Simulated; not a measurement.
# Sr3Ca: the cost of one run

Method: DFT PBEsol, scalar-relativistic, plane waves, PAW.

## Step 1: The starting structure

Symmetry: Pm-3m, No. 221, cubic system. The conventional cell has a = 5.989 Å, b = 5.989 Å, c = 5.989 Å, α = 90.00°, β = 90.00°, γ = 90.00°. Sr (site symmetry 4/mmm) has 8 Sr at 4.23 Å and 4 Ca at 4.23 Å as nearest neighbours. Around Ca (site symmetry m-3m) lie 12 Sr at 4.23 Å.

Coordinates:

```
CELL_PARAMETERS angstrom
5.98875 0.00000 0.00000
0.00000 5.98875 0.00000
0.00000 0.00000 5.98875
ATOMIC_POSITIONS crystal
Sr 0.00000 0.50000 0.50000
Sr 0.50000 0.00000 0.50000
Sr 0.50000 0.50000 0.00000
Ca 0.00000 0.00000 0.00000
```

The structure comes from the Materials Project (structure only).

## Step 2: A change within a subgroup

What differs from the listed cell: strain xx, yy, zz, yz, xz, xy = +3.4, +3.4, +3.4, +1.0, +1.0, -1.0 %.

input.yaml

```yaml
crystal:
  lattice:
    - [6.1903935245, -0.0598875224, 0.0598875224]
    - [-0.0598875224, 6.1903935245, 0.0598875224]
    - [0.0598875224, 0.0598875224, 6.1903935245]
  atoms:
    - { symbol: Sr, position: [0.0, 0.5, 0.5] }
    - { symbol: Sr, position: [0.5, 0.0, 0.5] }
    - { symbol: Sr, position: [0.5, 0.5, 0.0] }
    - { symbol: Ca, position: [0.0, 0.0, 0.0] }
basis:
  ecutwfc: 420
kpoints:
  mp_grid: { grid: [6, 6, 6] }
hamiltonian:
  xc: pbesol
scf:
  occupations: { method: gaussian, width: 0.1 }
output:
  forces: true
  stress: true
  eigenvalues: true
```

**Question.** How long does this run take on 1 thread of an Arm CPU, shared host, and how much memory does it need?

About 11 s, with a peak of 0.48 GiB.
